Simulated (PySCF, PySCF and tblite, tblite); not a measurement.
# C₅H₁₂N₂: a path driven as pyramidal inversion, and NMR exchange

How fast is pyramidal inversion in C₅H₁₂N₂ (`C[C@@]1(N)CCNC1`), and when do the exchanging lines merge?

Computed with tblite 0.8.0 (tight binding) and PySCF 2.14.0 (DFT, with response routines of our own); each step states its level. Atoms count from 0 throughout.

## (1) The molecule as given

19 atoms, charge 0, multiplicity 1; geometry from: force field or distance geometry start.

Bonds of the start (Å): C0–C1 1.54, C0–H7 1.10, C0–H8 1.10, C0–H9 1.09, C1–C3 1.53, C1–C6 1.54, C1–N2 1.44, C3–C4 1.53, C3–H12 1.08, C3–H13 1.09, C4–H14 1.10, C4–H15 1.10, C4–N5 1.47, C6–H17 1.10, C6–H18 1.10, N2–H10 1.02, N2–H11 1.02, N5–C6 1.47, N5–H16 1.03.

## (2) GFN2-xTB relaxation, start minimum

What the job is given:

```
{"job": {"xc": "GFN2-xTB", "basis": "xTB", "kind": "relax"}, "charge": 0, "multiplicity": 1}
C     -0.860800     0.249000     1.430500
C     -0.630700     0.102700    -0.088000
N     -1.845200     0.481900    -0.772200
C      0.573400     0.931100    -0.545400
C      1.769800     0.048800    -0.173300
N      1.298100    -1.344800    -0.169200
C     -0.146000    -1.316700    -0.433700
H     -1.693300    -0.379300     1.765500
H     -1.114700     1.284700     1.689700
H      0.003600    -0.028800     2.029100
H     -2.049200     1.471500    -0.613000
H     -1.726700     0.386400    -1.781000
H      0.546600     1.073900    -1.614700
H      0.630400     1.909800    -0.068000
H      2.583200     0.188100    -0.896900
H      2.152600     0.318900     0.822600
H      1.467400    -1.734800     0.763600
H     -0.299000    -1.537700    -1.495800
H     -0.669400    -2.095100     0.142900
```

Launch:

```
$ OMP_NUM_THREADS=1 python ens_run.py task.json out
```

One launch serves the whole session.

Log:

```text
step      E/eV     max force
  0    -616.54981    0.800
  1    -616.57513    0.256
  2    -616.58310    0.199
  3    -616.59223    0.215
  4    -616.60138    0.260
  5    -616.60817    0.171
  6    -616.61124    0.137
  7    -616.61305    0.116
  8    -616.61473    0.138
  9    -616.61643    0.121
 10    -616.61791    0.080
 11    -616.61930    0.101
 12    -616.62076    0.101
 13    -616.62208    0.111
 14    -616.62296    0.067
 15    -616.62348    0.050
 16    -616.62386    0.045
 17    -616.62422    0.055
 18    -616.62455    0.049
 19    -616.62486    0.045
 20    -616.62518    0.043
 21    -616.62554    0.053
 22    -616.62588    0.050
 23    -616.62620    0.040
 24    -616.62650    0.044
 25    -616.62681    0.044
 26    -616.62714    0.045
 27    -616.62749    0.047
 28    -616.62787    0.049
 29    -616.62827    0.050
 30    -616.62869    0.056
 31    -616.62910    0.045
 32    -616.62954    0.064
 33    -616.63003    0.074
 34    -616.63053    0.062
 35    -616.63100    0.066
 36    -616.63147    0.049
 37    -616.63201    0.056
 38    -616.63276    0.069
 39    -616.63375    0.088
 40    -616.63503    0.119
 41    -616.63681    0.139
 42    -616.63937    0.138
 43    -616.64245    0.181
 44    -616.64284    0.191
 45    -616.64725    0.207
 46    -616.64939    0.117
 47    -616.65148    0.096
 48    -616.65478    0.116
 49    -616.65663    0.122
 50    -616.65878    0.088
 51    -616.65993    0.072
 52    -616.66051    0.088
 53    -616.66103    0.066
 54    -616.66150    0.051
 55    -616.66214    0.044
 56    -616.66290    0.078
 57    -616.66368    0.090
 58    -616.66455    0.081
 59    -616.66559    0.073
 60    -616.66656    0.068
 61    -616.66761    0.099
 62    -616.66878    0.088
 63    -616.67072    0.089
 64    -616.67243    0.109
 65    -616.67501    0.147
 66    -616.67797    0.139
 67    -616.68078    0.123
 68    -616.68272    0.168
 69    -616.68229    0.214
 70    -616.68505    0.073
 71    -616.68600    0.072
 72    -616.68814    0.062
 73    -616.68857    0.047
 74    -616.68916    0.055
 75    -616.68952    0.043
 76    -616.68985    0.046
 77    -616.69012    0.043
 78    -616.69057    0.048
 79    -616.69102    0.042
 80    -616.69146    0.045
 81    -616.69188    0.049
 82    -616.69234    0.051
 83    -616.69284    0.050
 84    -616.69332    0.042
 85    -616.69370    0.038
 86    -616.69403    0.044
 87    -616.69440    0.050
 88    -616.69487    0.056
 89    -616.69541    0.054
 90    -616.69600    0.066
 91    -616.69667    0.072
 92    -616.69728    0.073
 93    -616.69784    0.106
 94    -616.69873    0.082
 95    -616.69961    0.051
 96    -616.70002    0.044
 97    -616.70039    0.044
 98    -616.70062    0.028
 99    -616.70079    0.031
100    -616.70092    0.029
101    -616.70102    0.017
102    -616.70109    0.015
103    -616.70112    0.012
104    -616.70115    0.010
105    -616.70116    0.009
106    -616.70117    0.007
107    -616.70118    0.007
108    -616.70120    0.008
109    -616.70121    0.007
110    -616.70123    0.009
111    -616.70125    0.010
112    -616.70128    0.012
113    -616.70132    0.013
114    -616.70135    0.012
115    -616.70139    0.012
116    -616.70141    0.010
117    -616.70143    0.008
118    -616.70144    0.007
119    -616.70145    0.006
120    -616.70145    0.006
121    -616.70146    0.004
122    -616.70146    0.004
123    -616.70146    0.004
124    -616.70147    0.003
125    -616.70147    0.002
```

Gain 0.152 eV; displacement 0.62 Å root mean square.

## (3) Relaxed scan, inversion

What the job is given:

```
{"job": {"xc": "GFN2-xTB", "basis": "xTB", "coordinate": [["t", [16, 4, 6, 5], 0.3333333333333333], ["t", [4, 6, 16, 5], 0.3333333333333333], ["t", [6, 16, 4, 5], 0.3333333333333333]], "kind": "drive"}, "charge": 0, "multiplicity": 1}
C     -1.202945     0.283781     1.390362
C     -0.584835     0.109854     0.003657
N     -1.621212     0.372457    -0.980014
C      0.696012     0.979180    -0.156030
C      1.776468    -0.019043    -0.604917
N      1.394585    -1.305336    -0.042944
C     -0.049757    -1.338211    -0.195968
H     -2.110423    -0.310555     1.459153
H     -1.459778     1.327495     1.564731
H     -0.509285    -0.036891     2.164201
H     -2.017691     1.295824    -0.843448
H     -1.244212     0.325218    -1.920182
H      0.551102     1.779517    -0.881741
H      0.972195     1.430986     0.797686
H      1.768398    -0.121809    -1.694704
H      2.780920     0.262497    -0.290324
H      1.628310    -1.318089     0.946635
H     -0.274822    -1.660011    -1.217005
H     -0.502831    -2.047615     0.493390
```

Log:

```text
point  coordinate     E/eV
  0    -30.400     -616.64073
  1    -20.800     -616.51028
  2    -10.400     -616.40780
  3      0.300     -616.38902
  4     10.700     -616.44542
  5     20.600     -616.54496
  6     29.600     -616.63217
  7     37.400     -616.64105
```

The highest point is number 3, 5.8 kcal/mol above the first.

## (4) Nudged elastic band, leg 1

Changed since step 3:

```diff
@@ -1,2 +1,2 @@
-{"job": {"xc": "GFN2-xTB", "basis": "xTB", "coordinate": [["t", [16, 4, 6, 5], 0.3333333333333333], ["t", [4, 6, 16, 5], 0.3333333333333333], ["t", [6, 16, 4, 5], 0.3333333333333333]], "kind": "drive"}, "charge": 0, "multiplicity": 1}
+{"job": {"xc": "GFN2-xTB", "basis": "xTB", "kind": "neb"}, "charge": 0, "multiplicity": 1}
 C     -1.202945     0.283781     1.390362
```

Log:

```text
image   E - E0 / eV
  0       0.0000
  1       0.0202
  2       0.0786
  3       0.3166
  4       0.2101
  5       0.0820
  6       0.0502
```

The highest point is number 3, 7.3 kcal/mol above the first.

## (5) Saddle search, leg 1

What the job is given:

```
{"job": {"xc": "GFN2-xTB", "basis": "xTB", "kind": "saddle"}, "charge": 0, "multiplicity": 1}
C     -1.225393     0.338157     1.389209
C     -0.604974     0.119646     0.010014
N     -1.638683     0.348773    -0.984973
C      0.664914     1.004678    -0.167308
C      1.804978     0.036017    -0.519657
N      1.340488    -1.218270    -0.020291
C     -0.077213    -1.332565    -0.133777
H     -2.130221    -0.257297     1.478659
H     -1.487314     1.385814     1.527068
H     -0.525918     0.046606     2.167835
H     -2.026953     1.279822    -0.883644
H     -1.257014     0.264188    -1.920859
H      0.516467     1.749691    -0.948769
H      0.889028     1.526149     0.762140
H      1.956840     0.012520    -1.616185
H      2.753013     0.317904    -0.056796
H      1.924435    -1.905156     0.402584
H     -0.392367    -1.724130    -1.118336
H     -0.484112    -1.992546     0.633085
```

Log:

```text
step      E/eV     max force
  0    -616.38484   0.0458
  1    -616.38783   0.0454
  2    -616.39075   0.0765
  3    -616.39487   0.0860
  4    -616.39943   0.1106
  5    -616.40077   0.2638
  6    -616.40210   0.0215
  7    -616.40538   0.0364
  8    -616.40888   0.0405
  9    -616.41256   0.0458
 10    -616.41638   0.0530
 11    -616.42027   0.0347
 12    -616.42564   0.0950
 13    -616.42255   0.0210
 14    -616.42560   0.0370
 15    -616.42852   0.0461
 16    -616.43135   0.0303
 17    -616.43502   0.0679
 18    -616.43294   0.0212
 19    -616.43498   0.0291
 20    -616.43690   0.0342
 21    -616.43874   0.0252
 22    -616.44109   0.0457
 23    -616.44317   0.0608
 24    -616.44502   0.0641
 25    -616.44658   0.0632
 26    -616.44814   0.0605
 27    -616.44886   0.1572
 28    -616.44878   0.0298
 29    -616.44920   0.0559
 30    -616.44930   0.0144
 31    -616.44931   0.0000
lowest wavenumbers (cm-1): -575.9 103.8 151.3 200.6 283.9 299.1
```

Point group C1; 1 imaginary mode, 576i cm⁻¹, carried by H16, N5. It was not shown to link both ends.

## (6) Saddle search, leg 1

What the job is given:

```
{"job": {"xc": "GFN2-xTB", "basis": "xTB", "kind": "saddle"}, "charge": 0, "multiplicity": 1}
C     -1.234944     0.347523     1.386436
C     -0.603561     0.119348     0.013418
N     -1.632305     0.343006    -0.989524
C      0.665505     1.005423    -0.163587
C      1.809656     0.038727    -0.506447
N      1.342009    -1.222659    -0.029010
C     -0.077332    -1.333781    -0.120978
H     -2.138161    -0.251061     1.473162
H     -1.502662     1.395548     1.513056
H     -0.539692     0.064607     2.172324
H     -2.025158     1.273543    -0.896602
H     -1.243848     0.253860    -1.922083
H      0.517622     1.745616    -0.951079
H      0.882670     1.537802     0.761772
H      1.982485     0.029867    -1.600069
H      2.749679     0.315842    -0.024669
H      1.933999    -1.944559     0.320280
H     -0.409613    -1.734920    -1.095850
H     -0.476350    -1.983730     0.659451
```

Log:

```text
step      E/eV     max force
  0    -616.38902   0.2068
  1    -616.38826   0.0591
  2    -616.39139   0.1343
  3    -616.38978   0.0091
  4    -616.39179   0.0215
  5    -616.39410   0.0244
  6    -616.39673   0.0162
  7    -616.40065   0.0442
  8    -616.39831   0.0104
  9    -616.40062   0.0183
 10    -616.40310   0.0228
 11    -616.40573   0.0169
 12    -616.40955   0.0405
 13    -616.40726   0.0141
 14    -616.40946   0.0197
 15    -616.41172   0.0229
 16    -616.41406   0.0183
 17    -616.41738   0.0359
 18    -616.42078   0.0458
 19    -616.42423   0.0495
 20    -616.42759   0.0538
 21    -616.43062   0.0348
 22    -616.43466   0.0782
 23    -616.43236   0.0229
 24    -616.43463   0.0324
 25    -616.43675   0.0397
 26    -616.43878   0.0273
 27    -616.44133   0.0544
 28    -616.44357   0.0727
 29    -616.44552   0.0774
 30    -616.44710   0.0752
 31    -616.44856   0.0717
 32    -616.44911   0.0974
 33    -616.44928   0.0105
 34    -616.44929   0.0397
 35    -616.44931   0.0100
 36    -616.44931   0.0000
lowest wavenumbers (cm-1): -576.0 103.7 151.3 200.6 283.9 299.1
```

Point group C1; 1 imaginary mode, 576i cm⁻¹, carried by H16, N5. It was not shown to link both ends.

## (7) Shieldings, start: B3LYP/pcSseg-1

What the job is given:

```
{"job": {"kind": "nmr", "xc": "B3LYP", "basis": "pcSseg-1", "pop": false}, "charge": 0, "multiplicity": 1}
C     -1.202945     0.283781     1.390362
C     -0.584835     0.109854     0.003657
N     -1.621212     0.372457    -0.980014
C      0.696012     0.979180    -0.156030
C      1.776468    -0.019043    -0.604917
N      1.394585    -1.305336    -0.042944
C     -0.049757    -1.338211    -0.195968
H     -2.110423    -0.310555     1.459153
H     -1.459778     1.327495     1.564731
H     -0.509285    -0.036891     2.164201
H     -2.017691     1.295824    -0.843448
H     -1.244212     0.325218    -1.920182
H      0.551102     1.779517    -0.881741
H      0.972195     1.430986     0.797686
H      1.768398    -0.121809    -1.694704
H      2.780920     0.262497    -0.290324
H      1.628310    -1.318089     0.946635
H     -0.274822    -1.660011    -1.217005
H     -0.502831    -2.047615     0.493390
```

Log:

```text
coarse grid: 15000 points
cycle   1  E = -307.0821600181  dE =  7.641e-01  |g| = 5.597e-01  |ddm| = 3.779e+00
cycle   2  E = -307.0475376458  dE =  3.462e-02  |g| = 6.940e-01  |ddm| = 1.253e+00
cycle   3  E = -307.1590514469  dE = -1.115e-01  |g| = 6.407e-02  |ddm| = 7.193e-01
cycle   4  E = -307.1597296719  dE = -6.782e-04  |g| = 2.612e-02  |ddm| = 6.838e-02
cycle   5  E = -307.1598709336  dE = -1.413e-04  |g| = 6.754e-03  |ddm| = 2.582e-02
cycle   6  E = -307.1598803853  dE = -9.452e-06  |g| = 1.385e-03  |ddm| = 6.992e-03
final grid: 142488 points
cycle   7  E = -307.2143893236  dE = -5.023e-05  |g| = 8.555e-03  |ddm| = 3.241e-02
cycle   8  E = -307.2143762197  dE =  1.310e-05  |g| = 1.132e-02  |ddm| = 1.846e-02
cycle   9  E = -307.2144074428  dE = -3.122e-05  |g| = 6.793e-04  |ddm| = 1.096e-02
cycle  10  E = -307.2144075238  dE = -8.104e-08  |g| = 2.961e-04  |ddm| = 9.286e-04
cycle  11  E = -307.2144075427  dE = -1.895e-08  |g| = 5.246e-05  |ddm| = 3.003e-04
cycle  12  E = -307.2144075432  dE = -4.227e-10  |g| = 2.443e-05  |ddm| = 6.170e-05
converged SCF energy = -307.2144075432

GIAO shielding tensors (ppm)
atom      isotropic    diamagn.    paramagn.     s11        s22        s33       span
  0 C      148.556     245.815     -97.259    127.323    139.677    178.667     51.344
  1 C      118.628     245.743    -127.115     87.172    128.640    140.073     52.901
  2 N      190.573     314.295    -123.722    156.241    187.260    228.217     71.976
  3 C      127.931     249.061    -121.129     95.055    127.407    161.333     66.278
  4 C      127.958     246.777    -118.819     86.950    130.900    166.025     79.075
  5 N      194.785     321.793    -127.008    148.630    213.659    222.067     73.437
  6 C      112.624     245.713    -133.089     77.231    116.520    144.120     66.889
  7 H       30.475      30.228       0.247     26.814     27.898     36.712      9.898
  8 H       30.608      31.032      -0.423     26.867     28.787     36.171      9.304
  9 H       30.846      31.584      -0.738     27.292     29.254     35.993      8.701
 10 H       31.052      32.801      -1.748     24.870     28.819     39.468     14.599
 11 H       30.917      33.228      -2.311     24.530     29.595     38.627     14.096
 12 H       30.509      32.928      -2.419     27.343     29.309     34.874      7.531
 13 H       30.208      33.044      -2.837     26.195     29.631     34.797      8.602
 14 H       28.875      30.441      -1.567     23.821     27.660     35.143     11.321
 15 H       28.766      29.470      -0.705     24.237     26.799     35.261     11.024
 16 H       30.730      33.918      -3.188     24.081     28.723     39.386     15.304
 17 H       29.264      31.381      -2.117     24.177     29.731     33.885      9.707
 18 H       28.980      31.196      -2.216     25.476     28.562     32.902      7.427
```

Wall time 18 s (1 thread of Arm Neoverse V2, shared host); peak memory 0.84 GiB.

In short: HOMO -6.12 eV, LUMO 0.81 eV; dipole 1.89 D.

## (8) Shieldings, saddle of leg 1: B3LYP/pcSseg-1

What the job is given:

```
{"job": {"kind": "nmr", "xc": "B3LYP", "basis": "pcSseg-1", "pop": false}, "charge": 0, "multiplicity": 1}
C     -1.481927     0.434053     1.299426
C     -0.569753     0.102145     0.122847
N     -1.349314     0.234122    -1.099907
C      0.720076     0.955774     0.122358
C      1.718927     0.119807    -0.680095
N      1.267343    -1.223482    -0.465952
C     -0.007907    -1.329444     0.180896
H     -2.367486    -0.193981     1.258264
H     -1.793784     1.475228     1.249027
H     -0.970615     0.268364     2.243654
H     -1.656290     1.193457    -1.222023
H     -0.782743    -0.019615    -1.901192
H      0.556989     1.942328    -0.311308
H      1.072893     1.078540     1.146149
H      1.695627     0.399423    -1.750460
H      2.748498     0.268808    -0.328107
H      1.793621    -2.021585    -0.754012
H     -0.679481    -2.022150    -0.338378
H      0.085327    -1.661792     1.228812
```

Log:

```text
coarse grid: 15000 points
cycle   1  E = -307.0777250768  dE =  8.235e-01  |g| = 5.677e-01  |ddm| = 3.791e+00
cycle   2  E = -307.0304013778  dE =  4.732e-02  |g| = 7.389e-01  |ddm| = 1.226e+00
cycle   3  E = -307.1556733635  dE = -1.253e-01  |g| = 6.414e-02  |ddm| = 7.404e-01
cycle   4  E = -307.1563527643  dE = -6.794e-04  |g| = 2.907e-02  |ddm| = 7.955e-02
cycle   5  E = -307.1565352134  dE = -1.824e-04  |g| = 5.007e-03  |ddm| = 2.593e-02
cycle   6  E = -307.1565402696  dE = -5.056e-06  |g| = 1.073e-03  |ddm| = 5.737e-03
final grid: 142488 points
cycle   7  E = -307.2105199283  dE = -5.640e-05  |g| = 7.728e-03  |ddm| = 4.427e-02
cycle   8  E = -307.2105095713  dE =  1.036e-05  |g| = 1.016e-02  |ddm| = 1.700e-02
cycle   9  E = -307.2105349274  dE = -2.536e-05  |g| = 5.929e-04  |ddm| = 1.019e-02
cycle  10  E = -307.2105349903  dE = -6.283e-08  |g| = 2.459e-04  |ddm| = 7.302e-04
cycle  11  E = -307.2105350036  dE = -1.331e-08  |g| = 4.159e-05  |ddm| = 2.207e-04
cycle  12  E = -307.2105350039  dE = -3.167e-10  |g| = 1.579e-05  |ddm| = 5.778e-05
converged SCF energy = -307.2105350039

GIAO shielding tensors (ppm)
atom      isotropic    diamagn.    paramagn.     s11        s22        s33       span
  0 C      151.807     243.792     -91.984    126.545    146.986    181.891     55.347
  1 C      120.346     244.869    -124.523    108.308    122.329    130.401     22.093
  2 N      197.891     315.875    -117.984    147.028    201.402    245.242     98.214
  3 C      134.009     248.045    -114.037    109.249    130.174    162.602     53.354
  4 C      133.006     243.297    -110.291    108.010    122.653    168.354     60.344
  5 N      241.034     323.553     -82.518    141.003    246.639    335.461    194.458
  6 C      117.824     243.670    -125.846     98.886    113.415    141.171     42.285
  7 H       30.313      29.188       1.124     26.606     27.926     36.406      9.800
  8 H       30.561      30.161       0.400     27.177     28.402     36.104      8.927
  9 H       30.885      30.277       0.608     26.812     28.637     37.207     10.395
 10 H       31.584      33.145      -1.562     25.463     28.760     40.528     15.065
 11 H       30.165      33.281      -3.116     23.363     29.118     38.015     14.652
 12 H       30.651      32.128      -1.477     28.066     28.625     35.263      7.197
 13 H       29.832      32.111      -2.280     25.129     28.743     35.623     10.495
 14 H       27.993      29.892      -1.900     23.822     25.512     34.644     10.822
 15 H       28.254      28.311      -0.057     23.718     26.054     34.990     11.272
 16 H       32.377      32.695      -0.319     21.624     30.502     45.004     23.381
 17 H       28.543      30.481      -1.938     25.322     27.341     32.964      7.642
 18 H       28.361      30.958      -2.596     22.998     28.229     33.857     10.859
```

Wall time 18 s (1 thread of Arm Neoverse V2, shared host); peak memory 0.85 GiB.

Key values: HOMO -5.30 eV, LUMO 0.90 eV; dipole 1.17 D.

(Continued in part 2 of 2.)
